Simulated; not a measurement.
This script drives the program through its Python package.

`ch3fges.xyz`
```text
7

F    -0.12560   -0.10330   -1.91650
C    -0.60700   -0.32800   -0.64340
S     0.23030   -1.69380    0.06820
Ge    0.56230    0.51760    0.67510
H    -1.69500   -0.31350   -0.47550
H    -0.17970    0.78460    2.05140
H     1.87590    1.06840    0.19500
```

The script, `ip.py`:
```python
"""Vertical ionisation energy of CH3FGeS."""

import dft as az


def total_energy(molecule, charge=0, unpaired=0):
    calc = molecule.calculation().basis(gaussian="6-31G*").functional("CAM-B3LYP")
    if charge:
        calc = calc.charge(charge)
    if unpaired:
        calc = calc.spin("collinear", total=unpaired)
    report = calc.run(threads=1).report
    if report["published_state_doubts"]:
        print("  doubts:", report["published_state_doubts"])
    return report["free_energy_ev"]

mol = az.Crystal.molecule_from_extxyz("ch3fges.xyz")

# delta-SCF style differences, no relaxation
parent = total_energy(mol, 0, 0)
cation = total_energy(mol, 1, 1)
print(f"E(N)   = {parent:.5f} eV")
print(f"E(N-1) = {cation:.5f} eV  (1 unpaired)")
print(f"vertical ionisation energy {cation - parent:.3f} eV")
```

It is started by `python ip.py`. Estimate its wall time and peak memory on 1 thread of Arm Neoverse V1, with other jobs on the host.

It took about 20 s, with a peak of 0.37 GiB, for 2 runs of the engine.

```console
$ python ip.py
E(N)   = -71148.99214 eV
E(N-1) = -71139.98306 eV  (1 unpaired)
vertical ionisation energy 9.009 eV
```

At this unrelaxed geometry removing an electron costs 9.01 eV.

The settings weren't tested for convergence. The geometry is a force-field or estimated start, not a minimum of this method, and the basis set is short of its limit. All parts are taken at fixed geometry, without zero-point energy. At an unrelaxed start these energies can be a whole eV from those at the minimum, and a small affinity can change sign.
